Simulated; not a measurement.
# Zn3Cu: a trial structure relaxed, part 2 of 3

Where does Zn3Cu go from the start given, DyCl3 type (Cmcm, No. 63)?

DFT PBE, scalar-relativistic, plane waves, PAW.

## (3) A loose first relaxation

Contents of input.yaml:

```yaml
crystal:
  lattice:
    - [1.5976548053, -4.9466172759, 0.0]
    - [1.5976548053, 4.9466172759, 0.0]
    - [0.0, 0.0, 7.1232963464]
  atoms:
    - { symbol: Zn, position: [0.4136, 0.5864, 0.75] }
    - { symbol: Zn, position: [0.5864, 0.4136, 0.25] }
    - { symbol: Zn, position: [0.8521, 0.1479, 0.0665] }
    - { symbol: Zn, position: [0.1479, 0.8521, 0.5665] }
    - { symbol: Zn, position: [0.1479, 0.8521, 0.9335] }
    - { symbol: Zn, position: [0.8521, 0.1479, 0.4335] }
    - { symbol: Cu, position: [0.7568, 0.2432, 0.75] }
    - { symbol: Cu, position: [0.2432, 0.7568, 0.25] }
basis:
  ecutwfc: 420
kpoints:
  mp_grid: { grid: [6, 6, 4] }
hamiltonian:
  xc: pbe
scf:
  occupations: { method: gaussian, width: 0.1 }
  lower_state_search: "off"
output:
  forces: true
  stress: true
  eigenvalues: true
relax:
  adjacent_minimum: "off"
  f_tol: 0.04
  max_steps: 70
  cell: { stress_tol: 0.4 }
```

Started as:

```
> dft run input.yaml --threads 1 --pin off --max-ram 2560MiB --backend cpu --events-out ev --progress --plain --runs-dir out
```

Output:

```text
Warning: RAYON_NUM_THREADS=1 ignored (pool sized by the plan → 1); use --threads N
Engine: dft, x86_64-unknown-linux-gnu
Pseudopotentials: kind: paw
Pseudopotential: Zn, paw, valence charge 12, recommended cutoff 420 eV (normal), Zn.paw
Pseudopotential: Cu, paw, valence charge 19, recommended cutoff 420 eV (normal), Cu.paw
Functional definition: PBE
  parameter kappa = 0.804
  parameter beta = 0.06672455060314922
  exchange = pbe_x(kappa = kappa, mu = beta*pi^2/3)
  correlation = pbe_c(beta = beta)
Crystal: 8 atoms, lattice volume = 112.591 Å³
Basis set: ecut = 420 eV, 2227 PW (Γ), exchange–correlation on 72×72×96 points (8 copies of the dense FFT grid, shifted against one another)
Bands: 66, of which v1, the nominal top of the filled ones, is band 55 counted from 1 (54 counted from 0)
Symmetry: 8 space group operations
Space group: Cmcm (ITA 63), of the structure as read, at distance tolerance 4.8e-5 Å
k-points: 39 of 144
Non-local potential: Zn, projectors of the file, l = 0: 2, l = 1: 2, l = 2: 3, l = 3: 1
Non-local potential: Cu, projectors of the file, l = 0: 3, l = 1: 2, l = 2: 3, l = 3: 1
PAW form: soft (Blöchl's): semilocal exchange-correlation on the pseudo side does not see the compensation charge
PAW one-centre angular grid: Zn, 590 points (default); XC on 64 Gauss nodes
PAW one-centre angular grid: Cu, 590 points (default); XC on 64 Gauss nodes
Initial density: superposition of atomic densities (neutral atoms: chi_scale 0, normalization atom), corrected by the library's trained network
Initial wavefunctions: pseudopotential atomic-orbital guess
Functional: x = pbe(κ = 0.804, μ = 0.2195149727645171), c = pbe(β = 0.06672455060314922)
SCF iter   1: F=—  HF=-33162.230443 eV  |F-HF|=—  |Δ(HF+E_count)|=         —  Δρ=1.97e-3  dr2=2.95e-3  ethr=1.77e-3  ⟨swp⟩=6.5  Hψ=10375  notcnv=0  defer=50
preconditioner: auto → Kerker (q_TF=auto, 2.718 Å⁻¹)  [metal: Δε(μ)=0.017 eV  Ē_g=10.712 eV  σ=0.100 eV  W_gap=0.10  n_scr=42 (ndim 8)  ℏωp=33.9 eV  f_vac=0.000  D(μ)=1.62/eV (n_scr^D=8)]
SCF iter   2: F=—  HF=-33162.230888 eV  |F-HF|=—  |Δ(HF+E_count)|=   4.44e-4  Δρ=1.48e-3  dr2=1.62e-3  ethr=2.68e-6  ⟨swp⟩=2.0  Hψ=5154  notcnv=0  defer=58
SCF iter   3: F=—  HF=-33162.230982 eV  |F-HF|=—  |Δ(HF+E_count)|=   9.48e-5  Δρ=1.17e-3  dr2=1.07e-3  ethr=1.47e-6  ⟨swp⟩=2.0  Hψ=4565  notcnv=0  defer=58
SCF iter   4: F=—  HF=-33162.230817 eV  |F-HF|=—  |Δ(HF+E_count)|=   1.66e-4  Δρ=1.97e-4  dr2=6.39e-5  ethr=9.73e-7  ⟨swp⟩=2.0  Hψ=3031  notcnv=0  defer=58
SCF iter   5: F=—  HF=-33162.230798 eV  |F-HF|=—  |Δ(HF+E_count)|=   1.92e-5  Δρ=1.22e-4  dr2=1.27e-5  ethr=5.81e-8  ⟨swp⟩=2.1  Hψ=4197  notcnv=0  defer=58
SCF iter   6: F=—  HF=-33162.230794 eV  |F-HF|=—  |Δ(HF+E_count)|=   3.31e-6  Δρ=6.33e-5  dr2=3.87e-6  ethr=1.16e-8  ⟨swp⟩=2.0  Hψ=4237  notcnv=0  defer=58
SCF iter   7: F=—  HF=-33162.230793 eV  |F-HF|=—  |Δ(HF+E_count)|=   1.10e-6  Δρ=2.12e-5  dr2=7.45e-7  ethr=3.52e-9  ⟨swp⟩=2.0  Hψ=4023  notcnv=0  defer=58
SCF iter   8: F=-33162.230793 eV  HF=-33162.230793 eV  |F-HF|=2.90e-8  |Δ(HF+E_count)|=   5.10e-9  Δρ=6.45e-6  dr2=4.98e-8  ethr=9.09e-11  ⟨swp⟩=8.8  Hψ=13943  notcnv=0
SCF 1 converged in 8 iterations: F = -33162.230793 eV  dr2 = 4.98e-8
relax step   1: F+E_penalty+E_count = -33162.23079324 eV  Δ(F+E_penalty+E_count) = +0.000e0 eV  max|allowed force component| = 2.867e0 eV/Å  Δτ_max = 0.0000 Å  P = +15.892 GPa  Ω = 112.591 Å³  (8 SCF iters, dr2 threshold 1.00e-7 eV, accepted)
Crystal: 8 atoms, lattice volume = 110.684 Å³
Basis set: ecut = 420 eV, 2187 PW (Γ), exchange–correlation on 72×72×96 points (8 copies of the dense FFT grid, shifted against one another)
Initial density: handed on by an earlier stage of this run
Initial wavefunctions: those handed on with the density
iter 1 solved again at ethr=8.48e-5 eV; its pass at ethr=3.10e-3 eV (dr2=9.33e-2 eV) is discarded
SCF iter   1: F=—  HF=-33163.535257 eV  |F-HF|=—  |Δ(HF+E_count)|=         —  Δρ=7.68e-3  dr2=9.38e-2  ethr=8.48e-5  ⟨swp⟩=2.4  Hψ=16103  notcnv=0
preconditioner: auto → Kerker (q_TF=auto, 2.725 Å⁻¹)  [metal: Δε(μ)=0.084 eV  Ē_g=10.685 eV  σ=0.100 eV  W_gap=0.45  n_scr=38 (ndim 8)  ℏωp=34.2 eV  f_vac=0.000  D(μ)=1.53/eV (n_scr^D=8)]
SCF iter   2: F=—  HF=-33163.523583 eV  |F-HF|=—  |Δ(HF+E_count)|=   1.17e-2  Δρ=4.39e-3  dr2=3.77e-2  ethr=8.48e-5  ⟨swp⟩=1.1  Hψ=2638  notcnv=0
SCF iter   3: F=—  HF=-33163.517424 eV  |F-HF|=—  |Δ(HF+E_count)|=   6.16e-3  Δρ=2.49e-3  dr2=8.40e-3  ethr=3.42e-5  ⟨swp⟩=2.8  Hψ=4735  notcnv=0
SCF iter   4: F=—  HF=-33163.515858 eV  |F-HF|=—  |Δ(HF+E_count)|=   1.57e-3  Δρ=7.96e-4  dr2=4.62e-4  ethr=7.64e-6  ⟨swp⟩=2.0  Hψ=3104  notcnv=0
SCF iter   5: F=—  HF=-33163.515764 eV  |F-HF|=—  |Δ(HF+E_count)|=   9.35e-5  Δρ=2.13e-4  dr2=5.52e-5  ethr=4.20e-7  ⟨swp⟩=2.0  Hψ=4882  notcnv=0
SCF iter   6: F=—  HF=-33163.515752 eV  |F-HF|=—  |Δ(HF+E_count)|=   1.27e-5  Δρ=1.46e-4  dr2=1.97e-5  ethr=5.02e-8  ⟨swp⟩=2.0  Hψ=4413  notcnv=0
SCF iter   7: F=—  HF=-33163.515743 eV  |F-HF|=—  |Δ(HF+E_count)|=   8.61e-6  Δρ=4.28e-5  dr2=3.20e-6  ethr=1.79e-8  ⟨swp⟩=2.0  Hψ=4293  notcnv=0
SCF iter   8: F=—  HF=-33163.515743 eV  |F-HF|=—  |Δ(HF+E_count)|=   1.12e-7  Δρ=3.44e-5  dr2=1.09e-6  ethr=7.27e-10  ⟨swp⟩=9.4  Hψ=14758  notcnv=0
SCF iter   9: F=-33163.515743 eV  HF=-33163.515743 eV  |F-HF|=3.88e-8  |Δ(HF+E_count)|=   2.10e-7  Δρ=6.02e-6  dr2=2.74e-8  ethr=7.27e-10  ⟨swp⟩=5.9  Hψ=10506  notcnv=0
SCF 2 converged in 9 iterations: F = -33163.515743 eV  dr2 = 2.74e-8
relax step   2: F+E_penalty+E_count = -33163.51574257 eV  Δ(F+E_penalty+E_count) = -1.285e0 eV  max|allowed force component| = 1.684e0 eV/Å  Δτ_max = 0.1948 Å  P = +9.773 GPa  Ω = 110.684 Å³  energy of the carried Pulay correction = +1.608e-3 eV  (9 SCF iters, dr2 threshold 8.00e-7 eV, accepted)
Crystal: 8 atoms, lattice volume = 113.019 Å³
Basis set: ecut = 420 eV, 2235 PW (Γ), exchange–correlation on 72×72×96 points (8 copies of the dense FFT grid, shifted against one another)
iter 1 solved again at ethr=6.62e-5 eV; its pass at ethr=3.10e-3 eV (dr2=7.28e-2 eV) is discarded
SCF iter   1: F=—  HF=-33164.222750 eV  |F-HF|=—  |Δ(HF+E_count)|=         —  Δρ=9.40e-3  dr2=7.24e-2  ethr=6.62e-5  ⟨swp⟩=2.3  Hψ=16895  notcnv=0
preconditioner: auto → Kerker (q_TF=auto, 2.716 Å⁻¹)  [metal: Δε(μ)=0.069 eV  Ē_g=10.558 eV  σ=0.100 eV  W_gap=0.36  n_scr=38 (ndim 8)  ℏωp=33.9 eV  f_vac=0.000  D(μ)=2.61/eV (n_scr^D=10)]
SCF iter   2: F=—  HF=-33164.211674 eV  |F-HF|=—  |Δ(HF+E_count)|=   1.11e-2  Δρ=4.28e-3  dr2=2.42e-2  ethr=6.58e-5  ⟨swp⟩=2.0  Hψ=2914  notcnv=0
SCF iter   3: F=—  HF=-33164.207856 eV  |F-HF|=—  |Δ(HF+E_count)|=   3.82e-3  Δρ=2.09e-3  dr2=5.21e-3  ethr=2.20e-5  ⟨swp⟩=2.1  Hψ=3252  notcnv=0
SCF iter   4: F=—  HF=-33164.207234 eV  |F-HF|=—  |Δ(HF+E_count)|=   6.22e-4  Δρ=1.03e-3  dr2=1.16e-3  ethr=4.74e-6  ⟨swp⟩=2.1  Hψ=4647  notcnv=0
SCF iter   5: F=—  HF=-33164.207061 eV  |F-HF|=—  |Δ(HF+E_count)|=   1.74e-4  Δρ=2.41e-4  dr2=1.09e-4  ethr=1.06e-6  ⟨swp⟩=2.1  Hψ=3029  notcnv=0
SCF iter   6: F=—  HF=-33164.207016 eV  |F-HF|=—  |Δ(HF+E_count)|=   4.43e-5  Δρ=1.58e-4  dr2=2.61e-5  ethr=9.88e-8  ⟨swp⟩=2.1  Hψ=4593  notcnv=0
SCF iter   7: F=—  HF=-33164.207007 eV  |F-HF|=—  |Δ(HF+E_count)|=   9.31e-6  Δρ=6.08e-5  dr2=5.53e-6  ethr=2.38e-8  ⟨swp⟩=2.0  Hψ=4617  notcnv=0
SCF iter   8: F=-33164.207006 eV  HF=-33164.207006 eV  |F-HF|=3.80e-7  |Δ(HF+E_count)|=   1.05e-6  Δρ=2.01e-5  dr2=5.43e-7  ethr=7.27e-10  ⟨swp⟩=6.4  Hψ=14701  notcnv=0
SCF 3 converged in 8 iterations: F = -33164.207006 eV  dr2 = 5.43e-7
relax step   3: F+E_penalty+E_count = -33164.20700559 eV  Δ(F+E_penalty+E_count) = -6.913e-1 eV  max|allowed force component| = 5.219e-1 eV/Å  Δτ_max = 0.1991 Å  P = +3.873 GPa  Ω = 113.019 Å³  energy of the carried Pulay correction = -3.577e-4 eV  (8 SCF iters, dr2 threshold 8.00e-7 eV, accepted)
[... from here on, the SCF cycles and remarks between the steps are left out ...]
relax step   4: F+E_penalty+E_count = -33164.50858543 eV  Δ(F+E_penalty+E_count) = -3.016e-1 eV  max|allowed force component| = 1.515e-1 eV/Å  Δτ_max = 0.1507 Å  P = -0.862 GPa  Ω = 117.180 Å³  energy of the carried Pulay correction = -3.761e-3 eV  (8 SCF iters, dr2 threshold 8.00e-7 eV, accepted)
relax step   5: F+E_penalty+E_count = -33164.62648762 eV  Δ(F+E_penalty+E_count) = -1.179e-1 eV  max|allowed force component| = 1.736e-1 eV/Å  Δτ_max = 0.1073 Å  P = -0.406 GPa  Ω = 114.399 Å³  energy of the carried Pulay correction = -1.500e-3 eV  (8 SCF iters, dr2 threshold 8.00e-7 eV, accepted)
relax step   6: F+E_penalty+E_count = -33164.75765309 eV  Δ(F+E_penalty+E_count) = -1.312e-1 eV  max|allowed force component| = 1.691e-1 eV/Å  Δτ_max = 0.0640 Å  P = -0.551 GPa  Ω = 112.720 Å³  energy of the carried Pulay correction = -1.080e-4 eV  (7 SCF iters, dr2 threshold 8.00e-7 eV, accepted)
relax step   7: F+E_penalty+E_count = -33164.79041171 eV  Δ(F+E_penalty+E_count) = -3.276e-2 eV  max|allowed force component| = 1.441e-1 eV/Å  Δτ_max = 0.0231 Å  P = +1.358 GPa  Ω = 109.491 Å³  energy of the carried Pulay correction = +2.628e-3 eV  (7 SCF iters, dr2 threshold 8.00e-7 eV, accepted)
relax step   8: F+E_penalty+E_count = -33164.82951330 eV  Δ(F+E_penalty+E_count) = -3.910e-2 eV  max|allowed force component| = 7.864e-2 eV/Å  Δτ_max = 0.0650 Å  P = +0.169 GPa  Ω = 111.101 Å³  energy of the carried Pulay correction = +1.254e-3 eV  (7 SCF iters, dr2 threshold 8.00e-7 eV, accepted)
relax step   9: F+E_penalty+E_count = -33164.83656433 eV  Δ(F+E_penalty+E_count) = -7.051e-3 eV  max|allowed force component| = 9.003e-3 eV/Å  Δτ_max = 0.0166 Å  P = +0.087 GPa  Ω = 111.150 Å³  energy of the carried Pulay correction = +1.212e-3 eV  (6 SCF iters, dr2 threshold 8.00e-7 eV, accepted)
relax step  10: F+E_penalty+E_count = -33164.87984074 eV  Δ(F+E_penalty+E_count) = -4.328e-2 eV  max|allowed force component| = 1.138e-2 eV/Å  Δτ_max = 0.0000 Å  P = +0.769 GPa  Ω = 111.150 Å³  stress off target by 2.34e0 GPa  SCF on the basis re-selected at this cell (its energy is not comparable with the rows above)  (7 SCF iters)
relax step  11: F+E_penalty+E_count = -33164.89073753 eV  Δ(F+E_penalty+E_count) = -1.090e-2 eV  max|allowed force component| = 1.859e-2 eV/Å  Δτ_max = 0.0073 Å  P = -0.058 GPa  Ω = 112.083 Å³  energy of the carried Pulay correction = -7.684e-4 eV  (6 SCF iters, dr2 threshold 8.00e-7 eV, accepted)
iter 1 solved again at ethr=2.84e-8 eV; its pass at ethr=3.10e-3 eV (dr2=3.12e-5 eV) is discarded
SCF iter   1: F=—  HF=-33164.891049 eV  |F-HF|=—  |Δ(HF+E_count)|=         —  Δρ=3.72e-4  dr2=3.58e-6  ethr=2.84e-8  ⟨swp⟩=3.6  Hψ=17368  notcnv=0
preconditioner: auto → Kerker (q_TF=auto, 2.720 Å⁻¹)  [metal: Δε(μ)=0.036 eV  Ē_g=10.643 eV  σ=0.100 eV  W_gap=0.20  n_scr=38 (ndim 8)  ℏωp=34.0 eV  f_vac=0.000  D(μ)=1.35/eV (n_scr^D=8)]
SCF iter   2: F=—  HF=-33164.891433 eV  |F-HF|=—  |Δ(HF+E_count)|=   3.84e-4  Δρ=1.91e-4  dr2=1.38e-6  ethr=3.25e-9  ⟨swp⟩=2.0  Hψ=3790  notcnv=0
SCF iter   3: F=—  HF=-33164.891555 eV  |F-HF|=—  |Δ(HF+E_count)|=   1.22e-4  Δρ=3.65e-5  dr2=1.54e-7  ethr=1.26e-9  ⟨swp⟩=2.0  Hψ=3769  notcnv=0
SCF iter   4: F=—  HF=-33164.891559 eV  |F-HF|=—  |Δ(HF+E_count)|=   3.94e-6  Δρ=7.29e-6  dr2=2.28e-8  ethr=1.40e-10  ⟨swp⟩=2.0  Hψ=4381  notcnv=0
SCF iter   5: F=—  HF=-33164.891559 eV  |F-HF|=—  |Δ(HF+E_count)|=   1.51e-7  Δρ=1.78e-6  dr2=5.51e-9  ethr=2.08e-11  ⟨swp⟩=2.0  Hψ=4372  notcnv=0
SCF iter   6: F=-33164.891559 eV  HF=-33164.891559 eV  |F-HF|=4.66e-10  |Δ(HF+E_count)|=   2.29e-9  Δρ=1.71e-6  dr2=1.86e-9  ethr=4.65e-12  ⟨swp⟩=5.6  Hψ=9971  notcnv=0
SCF 12 converged in 6 iterations: F = -33164.891559 eV  dr2 = 1.86e-9
relax step  12: F+E_penalty+E_count = -33164.89155900 eV  Δ(F+E_penalty+E_count) = -8.215e-4 eV  max|allowed force component| = 1.868e-2 eV/Å  Δτ_max = 0.0000 Å  P = -0.061 GPa  Ω = 112.083 Å³  stress off target by 3.13e-1 GPa  SCF on the basis re-selected at this cell (its energy is not comparable with the rows above)  (6 SCF iters)
basis re-selected at this cell: Δ(F+E_penalty+E_count) = -8.215e-4 eV, ΔP = -0.003 GPa vs the last step (what re-selecting the basis moved, of the pressure what is left beyond the Pulay correction that the steps carried, after the strain that the cell walked since its last selection, with what the two solves' SCF thresholds leave and, on support functions, any second-order correction that the steps lacked; it is no measure of the basis error at this ecutwfc). This SCF's stress stands 3.13e-1 GPa from its target on what of the cell is left free (relax.cell.stress_tol is 4.00e-1 GPa) and its largest allowed force component is 1.87e-2 eV/Å (relax.f_tol is 4.00e-2 eV/Å): within both
SCF converged after 6 iterations
Free energy (F): -33164.891559 eV
Harris-Foulkes:  -33164.891559 eV  (|F-HF|=4.66e-10)
Internal energy: -33164.884829 eV  (E = F + TS)
E sigma→0 (E₀):  -33164.888194 eV
Entropy (-TS):   -0.006730 eV (-0.841 meV/atom)
Fermi energy:    12.751088 eV
--- Per-component energies (eV) ---
  E_band       = -483.064467
  E_kinetic    = 1386.534694
  E_local      = -18538.547035  (includes V_loc(G=0)·N_el)
  E_nonlocal   = 4444.479359
  E_hartree    = 8014.777091
  E_xc         = -1005.946904
  E_vxc        = -547.682467  (∫ρ·V_xc dr)
  E_paw        = -14276.313793  (= ΣΔE_a)
  E_vpaw       = -3257.406196  (= ΣTr[D̂ρ^β])
  E_aug_tail   = -0.001672  (compensation charges beyond the density's cutoff)
  E_ewald      = -13189.866569
  E_smearing   = -0.006730  (= −TS)
  E_closure    = -0.000000  (closes the sum)
  Σ components = -33164.891559   (vs F -33164.891559, Δ=0.00e0)
--- Forces (eV/Å), atoms counted from 1 ---
  atom   1  Zn     0.00000000    -0.00779784    -0.00000000
  atom   2  Zn     0.00000000     0.00779784     0.00000000
  atom   3  Zn    -0.00000000     0.01868132     0.00913246
  atom   4  Zn    -0.00000000    -0.01868132     0.00913246
  atom   5  Zn    -0.00000000    -0.01868132    -0.00913246
  atom   6  Zn    -0.00000000     0.01868132    -0.00913246
  atom   7  Cu     0.00000000     0.01363980     0.00000000
  atom   8  Cu     0.00000000    -0.01363980    -0.00000000
  max |Σ_I F_I| component: 1.04e-17 eV/Å
--- Stress (GPa, compression-positive) ---
        0.018430       0.000000      -0.000000
        0.000000      -0.312562      -0.000000
       -0.000000      -0.000000       0.110461
  P = ⅓ Tr σ = -0.0612 GPa (-0.612 kbar)
--- Band table (eV; the first three rows and the last of 39) ---
  k-point 0: bands = ["-100.3836", "-100.3836", "-57.7854", "-57.7853", "-57.7668", "-57.7668", "-57.6980", "-57.6980", "2.2173", "3.8614", "4.1943", "4.3738", "4.3764", "4.4131", "4.6119", "4.6145", "4.7502", "4.7745", "4.9012", "4.9479", "4.9927", "5.0077", "5.0427", "5.1699", "5.2038", "5.2561", "5.2652", "5.2926", "5.3556", "5.3675", "5.3760", "5.4135", "5.4376", "5.4545", "5.4548", "5.4718", "5.5690", "5.5762", "5.6298", "5.6388", "5.6545", "7.7122", "8.7448", "8.7696", "8.9584", "9.1815", "9.2305", "9.5247", "9.8889", "9.8963", "9.9217", "9.9312", "10.3011", "10.4352", "10.6928", "10.7465", "12.8682", "13.2509", "13.3549", "17.9218", "18.0939", "18.3687", "18.6501", "22.4303", "23.4571", "24.4419"]
  k-point 1: bands = ["-100.3835", "-100.3835", "-57.7853", "-57.7853", "-57.7668", "-57.7668", "-57.6980", "-57.6979", "2.3528", "3.3561", "4.3285", "4.3749", "4.4015", "4.4297", "4.5955", "4.5987", "4.7428", "4.7722", "4.8718", "4.8753", "5.0010", "5.0022", "5.1185", "5.1938", "5.2052", "5.2407", "5.2712", "5.3138", "5.3550", "5.3624", "5.3709", "5.3751", "5.4393", "5.4521", "5.4529", "5.5151", "5.5409", "5.6134", "5.6407", "5.6524", "6.2187", "7.7853", "8.6364", "8.6842", "8.9780", "9.0988", "9.2154", "9.4956", "9.7606", "9.8948", "9.9003", "9.9179", "9.9251", "10.2124", "10.4596", "10.7188", "13.4022", "13.6715", "14.6580", "16.2582", "16.4502", "19.4694", "20.5586", "20.7502", "24.5956", "24.7247"]
  k-point 2: bands = ["-100.3835", "-100.3835", "-57.7853", "-57.7853", "-57.7668", "-57.7668", "-57.6980", "-57.6980", "2.7493", "2.7493", "4.3787", "4.3787", "4.4246", "4.4246", "4.5758", "4.5758", "4.7516", "4.7516", "4.8528", "4.8528", "4.9991", "4.9991", "5.1998", "5.1998", "5.2162", "5.2162", "5.3055", "5.3055", "5.3523", "5.3523", "5.3608", "5.3608", "5.4452", "5.4452", "5.4857", "5.4857", "5.5716", "5.5716", "5.6461", "5.6461", "7.3804", "7.3804", "8.4299", "8.4299", "9.0274", "9.0274", "9.1637", "9.1637", "9.7955", "9.7955", "9.9080", "9.9080", "9.9110", "9.9110", "10.6255", "10.6255", "14.5700", "14.5700", "14.8634", "14.8634", "17.0731", "17.0731", "22.4348", "22.4348", "23.4270", "23.4270"]
  k-point 38: bands = ["-100.3835", "-100.3835", "-57.7853", "-57.7853", "-57.7668", "-57.7668", "-57.6980", "-57.6980", "3.9298", "3.9298", "4.0494", "4.0494", "4.3832", "4.3832", "4.6819", "4.6819", "4.7689", "4.7689", "4.9505", "4.9505", "5.0420", "5.0420", "5.1269", "5.1269", "5.1822", "5.1822", "5.2618", "5.2618", "5.3222", "5.3222", "5.3377", "5.3377", "5.3506", "5.3506", "5.4848", "5.4848", "5.5636", "5.5636", "5.5704", "5.5704", "5.6763", "5.6763", "8.2558", "8.2558", "8.4771", "8.4771", "9.1027", "9.1027", "9.9091", "9.9091", "9.9416", "9.9416", "10.1579", "10.1579", "10.5457", "10.5457", "17.2601", "17.2601", "17.7775", "17.7775", "18.3578", "18.3578", "19.2485", "19.2485", "22.2630", "22.2630"]
--- Relaxed structure (10 steps of the walk, 10 accepted, 2 SCFs on fresh bases) ---
  F+E_penalty+E_count = -33164.89155900 eV   max|allowed force component| = 1.868e-2 eV/Å   (the final SCF, on the basis selected at the relaxed cell)
  cell:  # Å, volume = 112.0834 Å³
    - [1.3374720253588945, -4.979885748147593, 0.0]
    - [1.3374720253588945, 4.979885748147593, 0.0]
    - [0.0, 0.0, 8.414089166620965]
  atoms:
    - { symbol: Zn, position: [0.4771651990532436, 0.5228348009467564, 0.75] }
    - { symbol: Zn, position: [0.5228348009467564, 0.4771651990532436, 0.25] }
    - { symbol: Zn, position: [0.8680639448670167, 0.1319360551329834, 0.024251696519653688] }
    - { symbol: Zn, position: [0.1319360551329834, 0.8680639448670167, 0.5242516965196538] }
    - { symbol: Zn, position: [0.1319360551329834, 0.8680639448670167, 0.9757483034803462] }
    - { symbol: Zn, position: [0.8680639448670167, 0.1319360551329834, 0.4757483034803463] }
    - { symbol: Cu, position: [0.749978377052054, 0.25002162294794605, 0.75] }
    - { symbol: Cu, position: [0.25002162294794605, 0.749978377052054, 0.25] }
```

It took 9.2 min on 1 thread of an x86-64 CPU, shared host; peak memory 0.59 GiB.

Step by step:

```csv
step,E - E(step 1) (eV/cell),largest force component (eV/Å),pressure (GPa),volume (Å³)
1,0.0000,2.8674,15.89,112.59
2,-1.2850,1.6838,9.77,110.68
3,-1.9762,0.5219,3.87,113.02
4,-2.2778,0.1515,-0.86,117.18
5,-2.3957,0.1736,-0.41,114.40
6,-2.5269,0.1691,-0.55,112.72
7,-2.5596,0.1441,1.36,109.49
8,-2.5987,0.0786,0.17,111.10
9,-2.6058,0.0090,0.09,111.15
10,-2.6490,0.0114,0.77,111.15
11,-2.6599,0.0186,-0.06,112.08
12,-2.6608,0.0187,-0.06,112.08
```

Step 1 is the start. Steps 10, 12 each repeat the geometry before them on a plane-wave basis chosen anew, so the energy can jump there without any move.

Lengths and angles in the start's conventional setting:

|  | before | after | change |
| --- | --- | --- | --- |
| a (Å) | 3.195 | 2.675 | -16.3 % |
| b (Å) | 9.893 | 9.960 | +0.7 % |
| c (Å) | 7.123 | 8.414 | +18.1 % |
| volume (Å³/atom) | 14.07 | 14.01 | -0.5 % |
| shortest distance (Å) | 2.227 | 2.590 | +16.3 % |
| space group (0.01 Å) | Cmcm | Cmcm | same |

The run keeps the 8 symmetry operations of the start, so it could not have lowered the symmetry.

[end of part 2 of 3]
